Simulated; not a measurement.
# AlAg2: candidate structures, part 2 of 3

2 trial structures of AlAg2 are relaxed, then compared.

DFT PBE, scalar-relativistic, plane waves, PAW. Earlier steps stand in the parts before.

## (4) Full relaxation (candidate A)

input.yaml

```yaml
crystal:
  lattice:
    - [4.7050531361, 0.0, 0.0]
    - [-2.352526568, 4.074695542, 0.0]
    - [0.0, 0.0, 2.7743099335]
  atoms:
    - { symbol: Al, position: [0.0, 0.0, 0.0] }
    - { symbol: Ag, position: [0.3333333333, 0.6666666667, 0.5] }
    - { symbol: Ag, position: [0.6666666667, 0.3333333333, 0.5] }
basis:
  ecutwfc: 420
kpoints:
  mp_grid: { grid: [12, 12, 16] }
hamiltonian:
  xc: pbe
scf:
  occupations: { method: gaussian, width: 0.1 }
output:
  forces: true
  stress: true
  eigenvalues: true
relax:
  adjacent_minimum: "off"
  f_tol: 0.01
  max_steps: 80
  cell: { stress_tol: 0.05 }
```

Started as:

```bash
$ dft run input.yaml --threads 1 --pin off --max-ram 2560MiB --backend cpu --events-out ev --progress --plain --runs-dir out
```

Log, shortened:

```text
Warning: RAYON_NUM_THREADS=1 ignored (pool sized by the plan → 1); use --threads N
[...]
Pseudopotentials: kind: paw
Pseudopotential: Al, paw, valence charge 3, recommended cutoff 420 eV (normal), Al.paw
Pseudopotential: Ag, paw, valence charge 19, recommended cutoff 420 eV (normal), Ag.paw
Functional definition: PBE
[...]
Crystal: 3 atoms, lattice volume = 53.188 Å³
[...]
  F+E_penalty+E_count = -15718.41872820 eV   max|allowed force component| = 6.476e-17 eV/Å   (the final SCF, on the basis selected at the relaxed cell)
  cell:  # Å, volume = 52.8252 Å³
    - [4.689329142714662, -2.8770937091467896e-11, 0.0]
    - [-2.3446645713324146, 4.0610781643119855, 0.0]
    - [0.0, 0.0, 2.773888783757146]
  atoms:
    - { symbol: Al, position: [3.8561001790682285e-35, 6.5646688790951605e-37, 0.0] }
    - { symbol: Ag, position: [0.3333333333333333, 0.6666666666666666, 0.5] }
    - { symbol: Ag, position: [0.6666666666666665, 0.33333333333333337, 0.5] }
```

Wall time 47 s (1 thread of Arm Neoverse V1, shared host); peak memory 0.45 GiB.

Step by step:

| step | E - E(step 1) (eV/cell) | largest force component (eV/Å) | pressure (GPa) | volume (Å³) |
| --- | --- | --- | --- | --- |
| 1 | 0.0000 | 0.0000 | -0.57 | 53.19 |
| 2 | -0.0008 | 0.0000 | 0.36 | 52.61 |
| 3 | -0.0010 | 0.0000 | 0.00 | 52.83 |
| 4 | -0.0008 | 0.0000 | 0.00 | 52.83 |

Step 1 is the start. Step 4 repeats the geometry before it on a plane-wave basis chosen anew for that cell, so its energy need not be comparable with the rows above.

|  | before | after | change |
| --- | --- | --- | --- |
| a (Å) | 4.705 | 4.689 | -0.3 % |
| b (Å) | 4.705 | 4.689 | -0.3 % |
| c (Å) | 2.774 | 2.774 | 0.0 % |
| volume (Å³/atom) | 17.73 | 17.61 | -0.7 % |
| shortest distance (Å) | 2.716 | 2.707 | -0.3 % |
| space group (0.01 Å) | P6/mmm | P6/mmm | same |

The run keeps the 24 symmetry operations of the start, so it could not have lowered the symmetry.

## (5) Variant: chi_scale 0.1

input.yaml

```yaml
crystal:
  lattice:
    - [4.6893291427, 0.0, 0.0]
    - [-2.3446645713, 4.0610781643, 0.0]
    - [0.0, 0.0, 2.7738887838]
  atoms:
    - { symbol: Al, position: [0.0, 0.0, 0.0] }
    - { symbol: Ag, position: [0.3333333333, 0.6666666667, 0.5] }
    - { symbol: Ag, position: [0.6666666667, 0.3333333333, 0.5] }
basis:
  ecutwfc: 420
kpoints:
  mp_grid: { grid: [12, 12, 16] }
hamiltonian:
  xc: pbe
scf:
  occupations: { method: gaussian, width: 0.1 }
  initial_density: { chi_scale: 0.1 }
output:
  forces: true
  eigenvalues: true
  stress: true
```

Started as:

```bash
$ dft run input.yaml --threads 1 --pin off --max-ram 2560MiB --backend cpu --events-out ev --progress --plain --runs-dir out
```

Log, shortened:

```text
Warning: RAYON_NUM_THREADS=1 ignored (pool sized by the plan → 1); use --threads N
[...]
[... 4 set-up lines as earlier in the session ...]
[...]
Crystal: 3 atoms, lattice volume = 52.825 Å³
[...]
Fermi energy:    13.934848 eV
[...]
--- Forces (eV/Å), atoms counted from 1 ---
  atom   1  Al     0.00000000     0.00000000     0.00000000
  atom   2  Ag     0.00000000     0.00000000    -0.00000000
  atom   3  Ag    -0.00000000    -0.00000000     0.00000000
[...]
--- Stress (GPa, compression-positive) ---
       -0.009256      -0.000000       0.000000
       -0.000000      -0.009256       0.000000
        0.000000       0.000000       0.027418
  P = ⅓ Tr σ = 0.0030 GPa (0.030 kbar)
--- Band table (eV; the first three rows and the last of 171) ---
[... band rows left out ...]
[...]
```

Wall time 11 s (1 thread of Arm Neoverse V1, shared host); peak memory 0.41 GiB.

| run | ending | energy change | pressure (GPa) | gap (eV) | force (eV/Å) | cycles | time |
| --- | --- | --- | --- | --- | --- | --- | --- |
| step 4 | converged | 0 | 0.0 | 0.00 | 0.00 | - | 47 s |
| variant | converged | 0.0 meV/atom | 0.0 | 0.00 | 0.00 | 7 | 11 s |

The changed start doesn't alter the result here (within 0.5 meV/atom).

## (6) Candidate B: Li2Pt type (P6/mmm, No. 191)

Symmetry: P6/mmm, No. 191, hexagonal system. Conventional cell: a = 4.485 Å, b = 4.485 Å, c = 2.851 Å, α = 90.00°, β = 90.00°, γ = 120.00°. Al (site symmetry 6/mmm) is surrounded by 2 Al at 2.85 Å and 12 Ag at 2.96 Å. Ag (site symmetry -6m2) is surrounded by 5 Ag at 2.59 to 2.85 Å and 6 Al at 2.96 Å.

```
CELL_PARAMETERS angstrom
4.48451 0.00000 0.00000
-2.24225 3.88370 0.00000
0.00000 0.00000 2.85076
ATOMIC_POSITIONS crystal
Al 0.00000 0.00000 0.00000
Ag 0.33333 0.66667 0.50000
Ag 0.66667 0.33333 0.50000
```

## (7) Probe: one point at the start (candidate B)

input.yaml

```yaml
crystal:
  lattice:
    - [4.4845080109, 0.0, 0.0]
    - [-2.2422540055, 3.883697861, 0.0]
    - [0.0, 0.0, 2.850759366]
  atoms:
    - { symbol: Al, position: [0.0, 0.0, 0.0] }
    - { symbol: Ag, position: [0.3333333333, 0.6666666667, 0.5] }
    - { symbol: Ag, position: [0.6666666667, 0.3333333333, 0.5] }
basis:
  ecutwfc: 420
kpoints:
  mp_grid: { grid: [6, 6, 6] }
hamiltonian:
  xc: pbe
scf:
  occupations: { method: gaussian, width: 0.1 }
  lower_state_search: "off"
output:
  forces: true
  stress: true
  eigenvalues: true
```

Started as:

```bash
$ dft run input.yaml --threads 1 --pin off --max-ram 2560MiB --backend cpu --events-out ev --progress --plain --runs-dir out
```

Log, shortened:

```text
Warning: RAYON_NUM_THREADS=1 ignored (pool sized by the plan → 1); use --threads N
[...]
[... 4 set-up lines as earlier in the session ...]
[...]
Crystal: 3 atoms, lattice volume = 49.650 Å³
[...]
Fermi energy:    15.363308 eV
[...]
--- Forces (eV/Å), atoms counted from 1 ---
  atom   1  Al     0.00000000     0.00000000     0.00000000
  atom   2  Ag    -0.00000000     0.00000000     0.00000000
  atom   3  Ag     0.00000000     0.00000000     0.00000000
[...]
--- Stress (GPa, compression-positive) ---
       13.348197      -0.000000       0.000000
       -0.000000      13.348197       0.000000
        0.000000       0.000000      -3.128215
  P = ⅓ Tr σ = 7.8561 GPa (78.561 kbar)
--- Band table (eV; the first three rows and the last of 28) ---
[... band rows left out ...]
[...]
```

It took 1.8 s on 1 thread of Arm Neoverse V1, shared host; peak memory 0.3 GiB.

Read-out: pressure 7.9 GPa, largest force 0.00 eV/Å, gap on this mesh none (metal). Stress or forces are large, so a loose relaxation on a coarse mesh comes first.

## (8) Coarse relaxation (candidate B)

input.yaml: that of step 7 with these lines changed.

```diff
@@ -22 +22,6 @@
   eigenvalues: true
+relax:
+  adjacent_minimum: "off"
+  f_tol: 0.04
+  max_steps: 70
+  cell: { stress_tol: 0.4 }
```

Started as:

```bash
$ dft run input.yaml --threads 1 --pin off --max-ram 2560MiB --backend cpu --events-out ev --progress --plain --runs-dir out
```

Log:

```text
Warning: RAYON_NUM_THREADS=1 ignored (pool sized by the plan → 1); use --threads N
[... 9 set-up lines as earlier in the session ...]
Crystal: 3 atoms, lattice volume = 49.650 Å³
Basis set: ecut = 420 eV, 963 PW (Γ), exchange–correlation on 60×60×40 points (8 copies of the dense FFT grid, shifted against one another)
Bands: 25, of which v1, the nominal top of the filled ones, is band 21 counted from 1 (20 counted from 0)
[... 1 set-up line as earlier in the session ...]
Space group: P6/mmm (ITA 191), of the structure as read, at distance tolerance 3.7e-5 Å
k-points: 28 of 216
[... 8 set-up lines as earlier in the session ...]
SCF iter   1: F=—  HF=-15718.275352 eV  |F-HF|=—  |Δ(HF+E_count)|=         —  Δρ=2.66e-3  dr2=2.37e-3  ethr=1.77e-3  ⟨swp⟩=4.6  Hψ=2571  notcnv=0
preconditioner: auto → none  [metal: Δε(μ)=0.097 eV  Ē_g=9.300 eV  σ=0.100 eV  W_gap=0.46  n_scr=8 (ndim 8)  ℏωp=26.3 eV  f_vac=0.000  D(μ)=0.74/eV (n_scr^D=6)  sad-step TF]
SCF iter   2: F=—  HF=-15718.276206 eV  |F-HF|=—  |Δ(HF+E_count)|=   8.54e-4  Δρ=1.51e-3  dr2=8.59e-4  ethr=5.79e-6  ⟨swp⟩=2.1  Hψ=1196  notcnv=0
SCF iter   3: F=—  HF=-15718.276165 eV  |F-HF|=—  |Δ(HF+E_count)|=   4.09e-5  Δρ=2.64e-4  dr2=3.06e-5  ethr=2.09e-6  ⟨swp⟩=2.3  Hψ=1062  notcnv=0
SCF iter   4: F=—  HF=-15718.276127 eV  |F-HF|=—  |Δ(HF+E_count)|=   3.74e-5  Δρ=6.27e-5  dr2=9.54e-7  ethr=7.47e-8  ⟨swp⟩=2.3  Hψ=1162  notcnv=0
iter 5 did not close the SCF: its close was put off for the readings that it lacked (scf_convergence_deferred on its scf_iter line)
SCF iter   5: F=-15718.276127 eV  HF=-15718.276127 eV  |F-HF|=8.32e-9  |Δ(HF+E_count)|=   1.14e-7  Δρ=1.28e-5  dr2=4.73e-8  ethr=2.33e-9  ⟨swp⟩=2.3  Hψ=1197  notcnv=0
SCF iter   6: F=-15718.276127 eV  HF=-15718.276127 eV  |F-HF|=9.13e-10  |Δ(HF+E_count)|=   1.10e-8  Δρ=2.62e-6  dr2=2.36e-9  ethr=1.15e-10  ⟨swp⟩=3.0  Hψ=2262  notcnv=0
SCF 1 converged in 6 iterations: F = -15718.276127 eV  dr2 = 2.36e-9
relax step   1: F+E_penalty+E_count = -15718.27612743 eV  Δ(F+E_penalty+E_count) = +0.000e0 eV  max|allowed force component| = 7.093e-17 eV/Å  Δτ_max = 0.0000 Å  P = +7.856 GPa  Ω = 49.650 Å³  (6 SCF iters, dr2 threshold 1.00e-7 eV, accepted)
Crystal: 3 atoms, lattice volume = 53.328 Å³
Basis set: ecut = 420 eV, 1047 PW (Γ), exchange–correlation on 60×60×40 points (8 copies of the dense FFT grid, shifted against one another)
[... 2 set-up lines as earlier in the session ...]
iter 1 solved again at ethr=1.25e-4 eV; its pass at ethr=3.10e-3 eV (dr2=5.13e-2 eV) is discarded
SCF iter   1: F=—  HF=-15718.493766 eV  |F-HF|=—  |Δ(HF+E_count)|=         —  Δρ=8.56e-3  dr2=5.23e-2  ethr=1.25e-4  ⟨swp⟩=1.0  Hψ=3946  notcnv=0
preconditioner: auto → none  [insulator: Δε(μ)=0.209 eV  Ē_g=8.914 eV  σ=0.100 eV  W_gap=0.78  n_scr=8 (ndim 8)  ℏωp=25.4 eV  f_vac=0.000  D(μ)=0.11/eV (n_scr^D=0)  ε∞_Penn≈9.1]
SCF iter   2: F=—  HF=-15718.480399 eV  |F-HF|=—  |Δ(HF+E_count)|=   1.34e-2  Δρ=2.83e-3  dr2=1.88e-3  ethr=1.25e-4  ⟨swp⟩=2.0  Hψ=1097  notcnv=0
SCF iter   3: F=—  HF=-15718.479917 eV  |F-HF|=—  |Δ(HF+E_count)|=   4.82e-4  Δρ=1.08e-3  dr2=4.12e-4  ethr=4.59e-6  ⟨swp⟩=2.0  Hψ=1361  notcnv=0
SCF iter   4: F=—  HF=-15718.479852 eV  |F-HF|=—  |Δ(HF+E_count)|=   6.50e-5  Δρ=1.00e-4  dr2=2.58e-6  ethr=1.00e-6  ⟨swp⟩=2.2  Hψ=1269  notcnv=0
SCF iter   5: F=—  HF=-15718.479874 eV  |F-HF|=—  |Δ(HF+E_count)|=   2.21e-5  Δρ=2.29e-5  dr2=1.22e-7  ethr=6.29e-9  ⟨swp⟩=2.1  Hψ=1049  notcnv=0
SCF iter   6: F=-15718.479874 eV  HF=-15718.479874 eV  |F-HF|=1.16e-10  |Δ(HF+E_count)|=   5.48e-8  Δρ=1.49e-6  dr2=4.47e-10  ethr=2.98e-10  ⟨swp⟩=2.5  Hψ=2473  notcnv=0
SCF 2 converged in 6 iterations: F = -15718.479874 eV  dr2 = 4.47e-10
relax step   2: F+E_penalty+E_count = -15718.47987392 eV  Δ(F+E_penalty+E_count) = -2.037e-1 eV  max|allowed force component| = 2.005e-17 eV/Å  Δτ_max = 0.0000 Å  P = -0.430 GPa  Ω = 53.328 Å³  energy of the carried Pulay correction = -1.769e-3 eV  (6 SCF iters, dr2 threshold 3.00e-7 eV, accepted)
Crystal: 3 atoms, lattice volume = 53.096 Å³
Basis set: ecut = 420 eV, 1023 PW (Γ), exchange–correlation on 60×60×40 points (8 copies of the dense FFT grid, shifted against one another)
iter 1 solved again at ethr=8.12e-7 eV; its pass at ethr=3.10e-3 eV (dr2=3.33e-4 eV) is discarded
SCF iter   1: F=—  HF=-15718.480880 eV  |F-HF|=—  |Δ(HF+E_count)|=         —  Δρ=5.45e-4  dr2=3.09e-4  ethr=8.12e-7  ⟨swp⟩=2.1  Hψ=3352  notcnv=0
preconditioner: auto → none  [insulator: Δε(μ)=0.283 eV  Ē_g=8.816 eV  σ=0.100 eV  W_gap=0.92  n_scr=8 (ndim 8)  ℏωp=25.5 eV  f_vac=0.000  D(μ)=0.05/eV (n_scr^D=0)  ε∞_Penn≈9.4]
SCF iter   2: F=—  HF=-15718.480796 eV  |F-HF|=—  |Δ(HF+E_count)|=   8.34e-5  Δρ=1.64e-4  dr2=9.96e-6  ethr=7.54e-7  ⟨swp⟩=2.1  Hψ=1002  notcnv=0
SCF iter   3: F=—  HF=-15718.480808 eV  |F-HF|=—  |Δ(HF+E_count)|=   1.15e-5  Δρ=5.17e-5  dr2=1.21e-6  ethr=2.43e-8  ⟨swp⟩=2.1  Hψ=1125  notcnv=0
iter 4 did not close the SCF: its close was put off for the readings that it lacked (scf_convergence_deferred on its scf_iter line)
SCF iter   4: F=-15718.480808 eV  HF=-15718.480808 eV  |F-HF|=8.01e-9  |Δ(HF+E_count)|=   1.43e-7  Δρ=1.52e-5  dr2=5.54e-8  ethr=2.96e-9  ⟨swp⟩=2.3  Hψ=1004  notcnv=0
iter 5 did not close the SCF: its close was put off for the readings that it lacked (scf_convergence_deferred on its scf_iter line)
SCF iter   5: F=-15718.480808 eV  HF=-15718.480808 eV  |F-HF|=2.95e-10  |Δ(HF+E_count)|=   1.30e-8  Δρ=1.69e-6  dr2=4.96e-10  ethr=1.35e-10  ⟨swp⟩=2.6  Hψ=1165  notcnv=0
SCF iter   6: F=-15718.480808 eV  HF=-15718.480808 eV  |F-HF|=3.64e-12  |Δ(HF+E_count)|=  2.55e-10  Δρ=1.60e-7  dr2=4.44e-12  ethr=1.21e-12  ⟨swp⟩=1.0  Hψ=1821  notcnv=0
SCF 3 converged in 6 iterations: F = -15718.480808 eV  dr2 = 4.44e-12
relax step   3: F+E_penalty+E_count = -15718.48080766 eV  Δ(F+E_penalty+E_count) = -9.337e-4 eV  max|allowed force component| = 1.850e-17 eV/Å  Δτ_max = 0.0000 Å  P = -0.014 GPa  Ω = 53.096 Å³  energy of the carried Pulay correction = -1.673e-3 eV  (6 SCF iters, dr2 threshold 3.00e-7 eV, accepted)
Basis set: ecut = 420 eV, 1023 PW (Γ), exchange–correlation on 64×64×40 points (8 copies of the dense FFT grid, shifted against one another)
[... 1 set-up line as earlier in the session ...]
iter 1 solved again at ethr=1.12e-8 eV; its pass at ethr=3.10e-3 eV (dr2=4.61e-6 eV) is discarded
SCF iter   1: F=—  HF=-15718.482287 eV  |F-HF|=—  |Δ(HF+E_count)|=         —  Δρ=2.81e-4  dr2=3.71e-6  ethr=1.12e-8  ⟨swp⟩=3.0  Hψ=4583  notcnv=0
preconditioner: auto → none  [insulator: Δε(μ)=0.277 eV  Ē_g=8.825 eV  σ=0.100 eV  W_gap=0.91  n_scr=8 (ndim 8)  ℏωp=25.5 eV  f_vac=0.000  D(μ)=0.05/eV (n_scr^D=0)  ε∞_Penn≈9.3]
SCF iter   2: F=—  HF=-15718.482365 eV  |F-HF|=—  |Δ(HF+E_count)|=   7.76e-5  Δρ=1.34e-4  dr2=7.11e-7  ethr=9.06e-9  ⟨swp⟩=2.6  Hψ=1274  notcnv=0
SCF iter   3: F=—  HF=-15718.482383 eV  |F-HF|=—  |Δ(HF+E_count)|=   1.82e-5  Δρ=2.72e-5  dr2=7.23e-8  ethr=1.73e-9  ⟨swp⟩=2.0  Hψ=1035  notcnv=0
iter 4 did not close the SCF: its close was put off for the readings that it lacked (scf_convergence_deferred on its scf_iter line)
SCF iter   4: F=-15718.482383 eV  HF=-15718.482383 eV  |F-HF|=2.14e-8  |Δ(HF+E_count)|=   6.63e-7  Δρ=4.57e-6  dr2=1.53e-9  ethr=1.76e-10  ⟨swp⟩=2.7  Hψ=1217  notcnv=0
iter 5 did not close the SCF: its close was put off for the readings that it lacked (scf_convergence_deferred on its scf_iter line)
SCF iter   5: F=-15718.482383 eV  HF=-15718.482383 eV  |F-HF|=0.00e0  |Δ(HF+E_count)|=   2.16e-8  Δρ=1.84e-7  dr2=1.29e-11  ethr=3.74e-12  ⟨swp⟩=2.0  Hψ=1054  notcnv=0
SCF iter   6: F=-15718.482383 eV  HF=-15718.482383 eV  |F-HF|=0.00e0  |Δ(HF+E_count)|=  7.28e-12  Δρ=3.07e-8  dr2=2.10e-13  ethr=1.00e-12  ⟨swp⟩=1.6  Hψ=1559  notcnv=0
SCF 4 converged in 6 iterations: F = -15718.482383 eV  dr2 = 2.10e-13
relax step   4: F+E_penalty+E_count = -15718.48238344 eV  Δ(F+E_penalty+E_count) = -1.576e-3 eV  max|allowed force component| = 1.542e-17 eV/Å  Δτ_max = 0.0000 Å  P = -0.017 GPa  Ω = 53.096 Å³  stress off target by 9.78e-2 GPa  SCF on the basis re-selected at this cell (its energy is not comparable with the rows above)  (6 SCF iters)
basis re-selected at this cell: Δ(F+E_penalty+E_count) = -1.576e-3 eV, ΔP = -0.003 GPa vs the last step (what re-selecting the basis moved, of the pressure what is left beyond the Pulay correction that the steps carried, after the strain that the cell walked since its last selection, with what the two solves' SCF thresholds leave and, on support functions, any second-order correction that the steps lacked; it is no measure of the basis error at this ecutwfc). The dense FFT grid was sized anew with the basis: this SCF ran on 32×32×20 points, the steps before it on 30×30×20, so part of this shift can come from that change (see relax.cell in the input reference). This SCF's stress stands 9.78e-2 GPa from its target on what of the cell is left free (relax.cell.stress_tol is 4.00e-1 GPa) and its largest allowed force component is 1.54e-17 eV/Å (relax.f_tol is 4.00e-2 eV/Å): within both
SCF converged after 6 iterations
Free energy (F): -15718.482383 eV
Harris-Foulkes:  -15718.482383 eV  (|F-HF|=0.00e0)
Internal energy: -15718.482132 eV  (E = F + TS)
E sigma→0 (E₀):  -15718.482258 eV
Entropy (-TS):   -0.000252 eV (-0.084 meV/atom)
Fermi energy:    14.055679 eV
--- Per-component energies (eV) ---
  E_band       = -592.563003
  E_kinetic    = 1075.487645
  E_local      = -5931.435020  (includes V_loc(G=0)·N_el)
  E_nonlocal   = 168.813688
  E_hartree    = 2708.915191
  E_xc         = -409.166210
  E_vxc        = -498.454569  (∫ρ·V_xc dr)
  E_paw        = -8270.125675  (= ΣΔE_a)
  E_vpaw       = -824.805727  (= ΣTr[D̂ρ^β])
  E_aug_tail   = 0.000612  (compensation charges beyond the density's cutoff)
  E_ewald      = -5060.972363
  E_smearing   = -0.000252  (= −TS)
  E_closure    = 0.000000  (closes the sum)
  Σ components = -15718.482383   (vs F -15718.482383, Δ=0.00e0)
--- Forces (eV/Å), atoms counted from 1 ---
  atom   1  Al     0.00000000     0.00000000     0.00000000
  atom   2  Ag    -0.00000000    -0.00000000     0.00000000
  atom   3  Ag     0.00000000     0.00000000    -0.00000000
  max |Σ_I F_I| component: 1.62e-17 eV/Å
--- Stress (GPa, compression-positive) ---
       -0.073819       0.000000       0.000000
       -0.000000      -0.073819       0.000000
        0.000000       0.000000       0.097821
  P = ⅓ Tr σ = -0.0166 GPa (-0.166 kbar)
--- Band table (eV; the first three rows and the last of 28) ---
  k-point 0: bands = ["-78.6451", "-78.6242", "-42.1703", "-42.1703", "-42.0526", "-42.0526", "-42.0478", "-42.0268", "4.6408", "7.3967", "8.0660", "8.2021", "8.2021", "8.5549", "8.5549", "9.4291", "9.4291", "10.0671", "10.0671", "13.9567", "15.4375", "15.4375", "15.5149", "15.5149", "18.2438"]
  k-point 1: bands = ["-78.6424", "-78.6216", "-42.1669", "-42.1669", "-42.0830", "-42.0608", "-42.0498", "-42.0498", "5.1823", "7.8422", "8.3294", "8.3294", "8.5167", "8.5167", "8.6824", "9.0270", "9.0270", "9.7850", "9.7850", "14.3983", "15.8498", "15.8498", "16.4760", "16.4760", "18.4840"]
  k-point 2: bands = ["-78.6371", "-78.6164", "-42.1603", "-42.1603", "-42.1529", "-42.1284", "-42.0441", "-42.0441", "6.5560", "8.0354", "8.0354", "8.6083", "8.6083", "8.8372", "8.8372", "8.9139", "9.2653", "9.2653", "10.0836", "14.5092", "16.2232", "16.9845", "16.9845", "18.6882", "18.6882"]
  k-point 27: bands = ["-78.6241", "-78.6241", "-42.1749", "-42.1749", "-42.1686", "-42.0992", "-42.0992", "-42.0295", "7.0250", "7.7048", "8.0191", "8.0191", "8.5503", "8.5503", "9.2756", "10.1602", "10.1602", "10.4032", "11.7999", "13.7117", "14.5582", "14.5582", "15.2593", "15.2593", "21.3367"]
--- Relaxed structure (3 steps of the walk, 3 accepted, 1 SCFs on fresh bases) ---
  F+E_penalty+E_count = -15718.48238344 eV   max|allowed force component| = 1.542e-17 eV/Å   (the final SCF, on the basis selected at the relaxed cell)
  cell:  # Å, volume = 53.0958 Å³
    - [4.705140493759869, 3.0287838026087724e-11, 0.0]
    - [-2.352570246906164, 4.074771195955759, 0.0]
    - [0.0, 0.0, 2.7693905487984547]
  atoms:
    - { symbol: Al, position: [8.497645877949087e-35, 4.132508958067681e-36, 0.0] }
    - { symbol: Ag, position: [0.33333333333333326, 0.6666666666666666, 0.5] }
    - { symbol: Ag, position: [0.6666666666666665, 0.3333333333333333, 0.5] }
```

Run time: 8.5 s. Hardware: 1 thread of Arm Neoverse V1, shared host; peak memory 0.33 GiB.

Step by step:

| step | energy from step 1 (eV/cell) | largest force component (eV/Å) | pressure (GPa) | volume (Å³) |
| --- | --- | --- | --- | --- |
| 1 | 0.0000 | 0.0000 | 7.86 | 49.65 |
| 2 | -0.2037 | 0.0000 | -0.43 | 53.33 |
| 3 | -0.2047 | 0.0000 | -0.01 | 53.10 |
| 4 | -0.2063 | 0.0000 | -0.02 | 53.10 |

Step 1 is the start. Step 4 repeats the geometry before it on a plane-wave basis chosen anew for that cell, so its energy need not be comparable with the rows above.

|  | before | after | change |
| --- | --- | --- | --- |
| a (Å) | 4.485 | 4.705 | +4.9 % |
| b (Å) | 4.485 | 4.705 | +4.9 % |
| c (Å) | 2.851 | 2.769 | -2.9 % |
| volume (Å³/atom) | 16.55 | 17.70 | +6.9 % |
| shortest distance (Å) | 2.589 | 2.717 | +4.9 % |
| space group (0.01 Å) | P6/mmm | P6/mmm | same |

The run keeps the 24 symmetry operations of the start, so it could not have lowered the symmetry.

(Part 2 of 3 ends here.)
